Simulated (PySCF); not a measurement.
# C6H24CrO6 ([Cr(MeOH)6]2+): the cost of one run

Computed with PySCF 2.14.0 and routines of our own; the level stands in each step. Atoms count from 0.

### 1 The system as given

37 atoms, charge 2, multiplicity 5; geometry from: GFN2-xTB.

### 2 Open-shell or spin-flip excitations: unrestricted TDA BP86/def2-SVP Cr:def2-TZVP in water

The job: settings as JSON, then the geometry in Å.

```
{"job": {"kind": "uabs", "xc": "BP86", "basis": {"default": "def2-SVP", "Cr": "def2-TZVP"}, "nstates": 15, "tda": true, "pol": false, "solvent": "water"}, "charge": 2, "multiplicity": 5}
Cr     0.128380    -0.338910    -0.376930
O      0.332970    -0.183300     2.262900
C      1.155530     0.691920     3.017430
H      0.285410    -1.024280     2.734960
H      0.763230     0.824710     4.028520
H      1.154280     1.656540     2.516310
H      2.180550     0.320880     3.080920
O     -0.642230     0.300340    -2.882300
C     -1.989680     0.490610    -3.287530
H     -0.136590     0.012510    -3.652540
H     -2.060250     1.231390    -4.087600
H     -2.538990     0.856430    -2.423900
H     -2.438010    -0.441310    -3.637920
O      2.234820    -0.128740    -0.616500
C      2.938680     1.040620    -0.205550
H      2.805970    -0.609380    -1.233890
H      3.821910     0.767100     0.376280
H      2.266050     1.625780     0.415730
H      3.245230     1.636820    -1.066490
O     -1.978410    -0.578500    -0.183900
C     -2.584450    -0.749790     1.095470
H     -2.533080    -1.024760    -0.840270
H     -3.585520    -0.313370     1.102940
H     -1.960210    -0.229550     1.816840
H     -2.648180    -1.806470     1.360350
O     -0.097260     1.765460    -0.530050
C     -1.080170     2.439520     0.248630
H     -0.182820     2.064670    -1.450260
H     -0.897620     3.516610     0.238070
H     -0.992110     2.075370     1.269690
H     -2.086560     2.239820    -0.123650
O      0.374450    -2.460480    -0.301240
C      1.461580    -3.032360     0.423560
H      0.064800    -3.124040    -0.936550
H      1.116720    -3.882650     1.016010
H      1.850780    -2.261980     1.084430
H      2.250810    -3.367230    -0.251950
```

With the program's defaults for keys left out, this is: unrestricted TDA BP86/def2-SVP Cr:def2-TZVP, vertical, IEF-PCM water (non-equilibrium linear response), core orbitals frozen in the response.

The run is started by

```bash
$ OMP_NUM_THREADS=4 python excited_run.py task.json out
```

The driver reads the jobs from task.json and runs them one after another.

**Question.** How long does this first job take on 4 threads of Intel Xeon 6975P-C, shared host, and how much memory does it need?

About 2.9 min, with a peak of 2.6 GiB.
